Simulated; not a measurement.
# CO on a two-dimensional sheet of InP of the honeycomb type: a probe moved over the surface at fixed height

A grid of calculations on CO on a two-dimensional sheet of InP of the honeycomb type (8 atoms of substrate and one adsorbate in a 2 × 2 cell), to see where the energy is lowest and how it rises around there.

Method: DFT PBE+D3(BJ), scalar-relativistic, plane waves, PAW.

2 further runs of the same task are left out: 2 set aside as unsound or not needed.

## Step 1: The starting structure

Symmetry: P3m1, No. 156, trigonal system. Conventional cell: a = 8.406 Å, b = 8.406 Å, c = 19.654 Å, α = 90.00°, β = 90.00°, γ = 120.00°. Around In (site symmetry m) lie 3 P at 2.48 Å. In (site symmetry 3m) is surrounded by 3 P at 2.48 Å. Around P (site symmetry m) lie 3 In at 2.48 Å. P (site symmetry 3m) is surrounded by 3 In at 2.48 Å. O (site symmetry 3m) has 1 C at 1.15 Å as nearest neighbours. C (site symmetry 3m) is surrounded by 1 O at 1.15 Å.

As a file:

```
CELL_PARAMETERS angstrom
8.40557 0.00000 0.00000
-4.20279 7.27944 0.00000
0.00000 0.00000 19.65423
ATOMIC_POSITIONS crystal
In 0.16667 0.33333 0.22917
In 0.16667 0.83333 0.22917
In 0.66667 0.33333 0.22917
In 0.66667 0.83333 0.22917
P 0.33333 0.16667 0.20352
P 0.33333 0.66667 0.20352
P 0.83333 0.16667 0.20352
P 0.83333 0.66667 0.20352
O 0.50000 0.50000 0.40216
C 0.50000 0.50000 0.46068
```


## Step 2: Setting up the map

Atoms count from 1 in the order of the input.

CO (O end down) is moved over the surface cell at a fixed height above a rigid substrate; the origin of the map has the adsorbate above In1; the height is held at 3.40 Å.

First coordinate, position of O9 along the first surface vector, from above In1: 6 values from 0.000 to 0.833, periodic. Second coordinate, position of O9 along the second surface vector, from above In1: 6 values from 0.000 to 0.833, periodic.

Nothing else is relaxed. Points are written as (first, second).

The two vectors of the plane (Å): (4.203, 0.000, 0.000); (-2.101, 3.640, 0.000).

Of the runs on the grid, 8 are shown in the steps below; the others differ only in the two coordinates.

## Step 3: The run at (2/6, 4/6) of the map's two axes

A dipole layer in the vacuum cancels the field that periodic copies would set up if the slab's two faces differ.

Contents of input.yaml:

```yaml
crystal:
  lattice:
    - [8.4055714446, 0.0, 0.0]
    - [-4.2027857223, 7.2794384044, 0.0]
    - [0.0, 0.0, 19.6542337756]
  atoms:
    - { symbol: In, position: [0.1666666667, 0.3333333333, 0.2291737153] }
    - { symbol: In, position: [0.1666666667, 0.8333333333, 0.2291737153] }
    - { symbol: In, position: [0.6666666667, 0.3333333333, 0.2291737153] }
    - { symbol: In, position: [0.6666666667, 0.8333333333, 0.2291737153] }
    - { symbol: P, position: [0.3333333333, 0.1666666667, 0.203518491] }
    - { symbol: P, position: [0.3333333333, 0.6666666667, 0.203518491] }
    - { symbol: P, position: [0.8333333333, 0.1666666667, 0.203518491] }
    - { symbol: P, position: [0.8333333333, 0.6666666667, 0.203518491] }
    - { symbol: O, position: [0.3333333333, 0.6666666667, 0.4021644327] }
    - { symbol: C, position: [0.3333333333, 0.6666666667, 0.4606759988] }
basis:
  ecutwfc: 420
kpoints:
  mp_grid: { grid: [6, 6, 1] }
hamiltonian:
  xc: pbe
  pseudopotentials: { kind: paw, paw: { folder: soft_1 } }
  dispersion: d3bj
scf:
  occupations: { method: gaussian, width: 0.05 }
output:
  forces: true
  eigenvalues: true
efield:
  axis: 3
  dipole_correction: true
  ramp_width: 0.04
```

Run with:

```
dft run input.yaml --threads 1 --pin off --max-ram 3072MiB --backend cpu --events-out ev --progress --plain --runs-dir out
```

The program printed:

```text
Warning: RAYON_NUM_THREADS=1 ignored (pool sized by the plan → 1); use --threads N
Engine: dft, x86_64-unknown-linux-gnu
Pseudopotentials: kind: paw
Pseudopotential: In, paw, valence charge 13, recommended cutoff 420 eV (normal), <dir>
Pseudopotential: P, paw, valence charge 5, recommended cutoff 420 eV (normal), <dir>
Pseudopotential: O, paw, valence charge 6, recommended cutoff 420 eV (normal), <dir>
Pseudopotential: C, paw, valence charge 4, recommended cutoff 420 eV (normal), <dir>
Functional definition: PBE
  parameter kappa = 0.804
  parameter beta = 0.06672455060314922
  exchange = pbe_x(kappa = kappa, mu = beta*pi^2/3)
  correlation = pbe_c(beta = beta)
Crystal: 10 atoms, lattice volume = 1202.600 Å³
Basis set: ecut = 420 eV, 23495 PW (Γ), exchange–correlation on 120×120×270 points (8 copies of the dense FFT grid, shifted against one another)
Bands: 51, of which v1, the nominal top of the filled ones, is band 41 counted from 1 (40 counted from 0)
Symmetry: 6 space group operations
Space group: P3m1 (ITA 156), of the structure as read, at distance tolerance 1.1e-4 Å
k-points: 7 of 36 (time reversal used)
Non-local potential: In, projectors of the file, l = 0: 2, l = 1: 2, l = 2: 2, l = 3: 1
Non-local potential: P, projectors of the file, l = 0: 2, l = 1: 2, l = 2: 1
Non-local potential: O, projectors of the file, l = 0: 2, l = 1: 2, l = 2: 1
Non-local potential: C, projectors of the file, l = 0: 2, l = 1: 2, l = 2: 1
PAW form: soft (Blöchl's): semilocal exchange-correlation on the pseudo side does not see the compensation charge
PAW one-centre angular grid: In, 590 points (default); XC on 64 Gauss nodes
PAW one-centre angular grid: P, 110 points (default); XC on 64 Gauss nodes
PAW one-centre angular grid: O, 110 points (default); XC on 64 Gauss nodes
PAW one-centre angular grid: C, 110 points (default); XC on 64 Gauss nodes
Initial wavefunctions: pseudopotential atomic-orbital guess
Functional: x = pbe(κ = 0.804, μ = 0.2195149727645171), c = pbe(β = 0.06672455060314922)
SCF iter   1: F=—  HF=-26233.903771 eV  |F-HF|=—  |Δ(HF+E_count)|=         —  Δρ=2.50e-2  dr2=1.23e1  ethr=3.10e-3  p=-0.000 e·Å  D=-3.61e-7 V/Å  ΔV_dip=0.00 eV  dr2_dipole=3.63e-1  V_vac-E_F(+/−)=6.12/6.12 eV  ⟨swp⟩=9.4  Hψ=1706  notcnv=0
efield: sawtooth ramp at fractional position 0.8121 (placed from the atoms, in the widest stretch of the axis that holds none; the zero of the levels goes with the place), width 0.0400; the density the first Hamiltonian is built on has a dipole p = -0.000 e·Å; the dipole correction subtracts the counter field D = -3.61e-7 V/Å, which shifts the + side's vacuum level by +0.00 eV against the − side's; the planar-averaged density in the ramp window peaks in size at 5.8e-7 e/Å³
preconditioner: auto → Resta (q_TF=auto, 1.744 Å⁻¹)  ε∞=1.6  [insulator: Δε(μ)=1.590 eV  Ē_g=12.004 eV  σ=0.050 eV  W_gap=1.00  n_scr=100 (ndim 8)  ℏωp=9.6 eV  f_vac=0.687  D(μ)=0.00/eV (n_scr^D=0)  ε∞_Penn≈1.6  vacuum switching on, ρ_ref=1.0e-2 e/Å³]
SCF iter   2: F=—  HF=-26231.181713 eV  |F-HF|=—  |Δ(HF+E_count)|=    2.72e0  Δρ=1.35e-2  dr2=3.14e0  ethr=3.10e-3  p=0.748 e·Å  D=1.13e-1 V/Å  ΔV_dip=-2.21 eV  dr2_dipole=3.87e-1  V_vac-E_F(+/−)=3.62/5.83 eV  ⟨swp⟩=4.1  Hψ=876  notcnv=0  defer=26
SCF iter   3: F=—  HF=-26230.616066 eV  |F-HF|=—  |Δ(HF+E_count)|=   5.66e-1  Δρ=6.54e-3  dr2=5.59e-1  ethr=3.10e-3  p=0.171 e·Å  D=2.57e-2 V/Å  ΔV_dip=-0.51 eV  dr2_dipole=3.63e-2  V_vac-E_F(+/−)=4.71/5.22 eV  ⟨swp⟩=3.0  Hψ=805  notcnv=0  defer=17
SCF iter   4: F=—  HF=-26230.528996 eV  |F-HF|=—  |Δ(HF+E_count)|=   8.71e-2  Δρ=2.73e-3  dr2=8.16e-2  ethr=6.81e-4  p=0.298 e·Å  D=4.48e-2 V/Å  ΔV_dip=-0.88 eV  dr2_dipole=9.79e-4  V_vac-E_F(+/−)=4.32/5.20 eV  ⟨swp⟩=3.0  Hψ=780  notcnv=0  defer=18
SCF iter   5: F=—  HF=-26230.522435 eV  |F-HF|=—  |Δ(HF+E_count)|=   6.56e-3  Δρ=1.37e-3  dr2=2.79e-2  ethr=9.95e-5  p=0.333 e·Å  D=5.01e-2 V/Å  ΔV_dip=-0.98 eV  dr2_dipole=3.93e-4  V_vac-E_F(+/−)=4.18/5.16 eV  ⟨swp⟩=2.4  Hψ=692  notcnv=0  defer=20
SCF iter   6: F=—  HF=-26230.517914 eV  |F-HF|=—  |Δ(HF+E_count)|=   4.52e-3  Δρ=1.87e-4  dr2=3.78e-4  ethr=3.40e-5  p=0.321 e·Å  D=4.83e-2 V/Å  ΔV_dip=-0.95 eV  dr2_dipole=3.15e-8  V_vac-E_F(+/−)=4.16/5.11 eV  ⟨swp⟩=2.0  Hψ=724  notcnv=0  defer=20
SCF iter   7: F=—  HF=-26230.518188 eV  |F-HF|=—  |Δ(HF+E_count)|=   2.74e-4  Δρ=7.45e-5  dr2=5.57e-5  ethr=4.61e-7  p=0.322 e·Å  D=4.84e-2 V/Å  ΔV_dip=-0.95 eV  dr2_dipole=3.31e-7  V_vac-E_F(+/−)=4.15/5.10 eV  ⟨swp⟩=2.0  Hψ=469  notcnv=0  defer=20
SCF iter   8: F=—  HF=-26230.518148 eV  |F-HF|=—  |Δ(HF+E_count)|=   3.95e-5  Δρ=1.75e-5  dr2=8.16e-6  ethr=6.79e-8  p=0.321 e·Å  D=4.83e-2 V/Å  ΔV_dip=-0.95 eV  dr2_dipole=2.31e-7  V_vac-E_F(+/−)=4.15/5.10 eV  ⟨swp⟩=2.0  Hψ=474  notcnv=0  defer=20
SCF iter   9: F=—  HF=-26230.518148 eV  |F-HF|=—  |Δ(HF+E_count)|=   3.64e-7  Δρ=7.61e-6  dr2=1.72e-6  ethr=9.95e-9  p=0.321 e·Å  D=4.83e-2 V/Å  ΔV_dip=-0.95 eV  dr2_dipole=4.53e-8  V_vac-E_F(+/−)=4.15/5.10 eV  ⟨swp⟩=2.1  Hψ=519  notcnv=0  defer=20
SCF iter  10: F=-26230.518148 eV  HF=-26230.518148 eV  |F-HF|=3.80e-8  |Δ(HF+E_count)|=   3.16e-7  Δρ=2.77e-6  dr2=7.77e-8  ethr=1.22e-10  p=0.321 e·Å  D=4.84e-2 V/Å  ΔV_dip=-0.95 eV  dr2_dipole=2.84e-9  V_vac-E_F(+/−)=4.15/5.10 eV  ⟨swp⟩=17.3  Hψ=2226  notcnv=0
SCF 1 converged in 10 iterations: F = -26230.518148 eV  dr2 = 7.77e-8
SCF converged after 10 iterations
Free energy (F): -26230.518148 eV
Harris-Foulkes:  -26230.518148 eV  (|F-HF|=3.80e-8)
Internal energy: -26230.518148 eV  (E = F + TS)
E sigma→0 (E₀):  -26230.518148 eV
Fermi energy:    -2.328496 eV
Dipole field:    D = 0.048396 V/Å  (p = 0.321642 e·Å, saw-weighted, corrected)
Work function:   Φ+ = 4.1494 eV   Φ− = 5.1006 eV
Levels:          The Fermi level and band energies are counted from a zero that moves with the ramp; work functions are not
--- Per-component energies (eV) ---
  E_band       = -1024.065777
  E_kinetic    = 1382.440295
  E_local      = -27143.396358  (includes V_loc(G=0)·N_el)
  E_nonlocal   = 1516.841158
  E_hartree    = 12568.828464
  E_xc         = -970.806705
  E_vxc        = -735.157895  (∫ρ·V_xc dr)
  E_paw        = -19331.583339  (= ΣΔE_a)
  E_vpaw       = -1189.108499  (= ΣTr[D̂ρ^β])
  E_aug_tail   = 0.001363  (compensation charges beyond the density's cutoff)
  E_efield     = 0.007783  (sawtooth field / dipole correction)
  E_vefield    = 6.663340  (∫n·V_field dr)
  E_ewald      = 5748.263725
  E_disp       = -1.114535  (pairwise vdW)
  E_smearing   = -0.000000  (= −TS)
  E_closure    = 0.000000  (closes the sum)
  Σ components = -26230.518148   (vs F -26230.518148, Δ=0.00e0)
--- Forces (eV/Å), atoms counted from 1 ---
  atom   1  In     0.00000000     0.02446386    -0.00315614
  atom   2  In     0.02118632    -0.01223193    -0.00315614
  atom   3  In     0.00000000    -0.00000000    -0.00114212
  atom   4  In    -0.02118632    -0.01223193    -0.00315614
  atom   5  P     -0.00125112    -0.00072234     0.00828101
  atom   6  P      0.00000000     0.00000000    -0.05056585
  atom   7  P      0.00125112    -0.00072234     0.00828101
  atom   8  P     -0.00000000     0.00144467     0.00828101
  atom   9  O      0.00000000     0.00000000     1.57713909
  atom  10  C     -0.00000000    -0.00000000    -1.54094443
  max |Σ_I F_I| component: 1.39e-4 eV/Å
--- Band table (eV; the first three rows and the last of 7) ---
  k-point 0: bands = ["-27.3187", "-16.9913", "-16.9913", "-16.9892", "-16.9804", "-16.8572", "-16.8572", "-16.8463", "-16.8430", "-16.8430", "-16.8152", "-16.8152", "-16.8130", "-16.7707", "-16.7707", "-16.7678", "-16.7509", "-16.7509", "-16.7182", "-16.7182", "-16.7159", "-12.9897", "-12.4194", "-11.6938", "-11.6938", "-11.6715", "-9.9554", "-9.9554", "-8.0563", "-8.0485", "-8.0485", "-7.3653", "-4.8665", "-4.3853", "-4.3799", "-4.3799", "-3.2649", "-3.2649", "-3.2284", "-3.0749", "-3.0749", "-1.7613", "-0.9050", "-0.9050", "-0.8887", "-0.4928", "-0.4928", "-0.0846", "-0.0646", "-0.0646", "0.6012"]
  k-point 1: bands = ["-27.3187", "-16.9882", "-16.9867", "-16.9850", "-16.9782", "-16.8586", "-16.8533", "-16.8484", "-16.8450", "-16.8448", "-16.8167", "-16.8166", "-16.8144", "-16.7699", "-16.7698", "-16.7668", "-16.7524", "-16.7498", "-16.7215", "-16.7212", "-16.7190", "-12.9307", "-12.4196", "-11.8254", "-11.7011", "-11.6854", "-9.9554", "-9.9554", "-7.9771", "-7.9719", "-7.7875", "-7.3651", "-4.8808", "-4.6371", "-4.6335", "-4.3138", "-3.6761", "-3.4049", "-3.2455", "-3.2194", "-3.1939", "-1.2086", "-0.7932", "-0.7855", "-0.7641", "-0.4874", "-0.4695", "0.0394", "0.2369", "0.2421", "0.6794"]
  k-point 2: bands = ["-27.3187", "-16.9817", "-16.9766", "-16.9765", "-16.9729", "-16.8607", "-16.8539", "-16.8505", "-16.8502", "-16.8430", "-16.8215", "-16.8190", "-16.8169", "-16.7683", "-16.7674", "-16.7645", "-16.7563", "-16.7464", "-16.7298", "-16.7274", "-16.7251", "-12.7579", "-12.4209", "-12.1367", "-11.7152", "-11.7001", "-9.9554", "-9.9554", "-7.8034", "-7.7982", "-7.3650", "-7.1065", "-5.2696", "-5.0872", "-5.0835", "-4.1932", "-4.1188", "-3.7315", "-3.4846", "-3.2368", "-3.2118", "-0.6505", "-0.6164", "-0.5976", "-0.5485", "-0.4694", "-0.4263", "0.3340", "0.7919", "1.0915", "1.0927"]
  k-point 6: bands = ["-27.3187", "-16.9739", "-16.9735", "-16.9707", "-16.9634", "-16.8626", "-16.8613", "-16.8603", "-16.8511", "-16.8273", "-16.8258", "-16.8235", "-16.8203", "-16.7654", "-16.7649", "-16.7613", "-16.7606", "-16.7385", "-16.7377", "-16.7350", "-16.7325", "-12.4490", "-12.3280", "-12.3275", "-12.2810", "-11.4419", "-9.9555", "-9.9554", "-8.0438", "-7.3649", "-6.5339", "-6.5305", "-6.5282", "-5.7630", "-4.3547", "-4.3508", "-4.3435", "-3.8937", "-3.8933", "-3.8535", "-2.8972", "-0.7946", "-0.5212", "-0.4808", "-0.1006", "-0.0900", "-0.0750", "1.2259", "1.2315", "1.2597", "1.7802"]
```

Run time: 41 s. Hardware: 1 thread of AMD EPYC 7R13 (Zen 3), shared host; peak memory 1.2 GiB.

This gives gap on the mesh 1.14 eV; ionisation potential 4.72 eV (top face), 5.67 eV (bottom face); electron affinity 3.58 eV (top face), 4.53 eV (bottom face); dipole along +c 0.322 e·Å per cell.

## Step 4: Point (4/6, 2/6) of the map's two axes

Changes to input.yaml since step 3:

```diff
@@ -14,4 +14,4 @@
     - { symbol: P, position: [0.8333333333, 0.6666666667, 0.203518491] }
-    - { symbol: O, position: [0.3333333333, 0.6666666667, 0.4021644327] }
-    - { symbol: C, position: [0.3333333333, 0.6666666667, 0.4606759988] }
+    - { symbol: O, position: [0.5, 0.5, 0.4021644327] }
+    - { symbol: C, position: [0.5, 0.5, 0.4606759988] }
 basis:
```

Run with:

```
dft run input.yaml --threads 1 --pin off --max-ram 3072MiB --backend cpu --events-out ev --progress --plain --runs-dir out
```

The program printed (excerpt; [...] marks lines left out):

```text
[...]
SCF converged after 10 iterations
Free energy (F): -26230.544043 eV
[...]
E sigma→0 (E₀):  -26230.544043 eV
Fermi energy:    -2.335812 eV
Dipole field:    D = 0.047694 V/Å  (p = 0.316975 e·Å, saw-weighted, corrected)
Work function:   Φ+ = 4.1615 eV   Φ− = 5.0989 eV
Levels:          The Fermi level and band energies are counted from a zero that moves with the ramp; work functions are not
[...]
  atom   2  In     0.00000000    -0.00000000    -0.00476467
  atom   3  In    -0.01103694     0.00637218     0.00600920
  atom   4  In     0.00000000    -0.01274436     0.00600920
  atom   5  P      0.00000000    -0.00271419     0.00336989
  atom   6  P     -0.00235056     0.00135710     0.00336989
  atom   7  P      0.00000000     0.00000000     0.00624271
  atom   8  P      0.00235056     0.00135710     0.00336989
[...]
--- Band table (eV; the first three rows and the last of 7) ---
[...]
```

Run time: 36 s. Hardware: 1 thread of AMD EPYC 7R13 (Zen 3), shared host; peak memory 1.2 GiB.

From the log: gap on the mesh 1.14 eV; ionisation potential 4.73 eV (top face), 5.67 eV (bottom face); electron affinity 3.59 eV (top face), 4.53 eV (bottom face); dipole along +c 0.317 e·Å per cell.

[end of part 1 of 4]
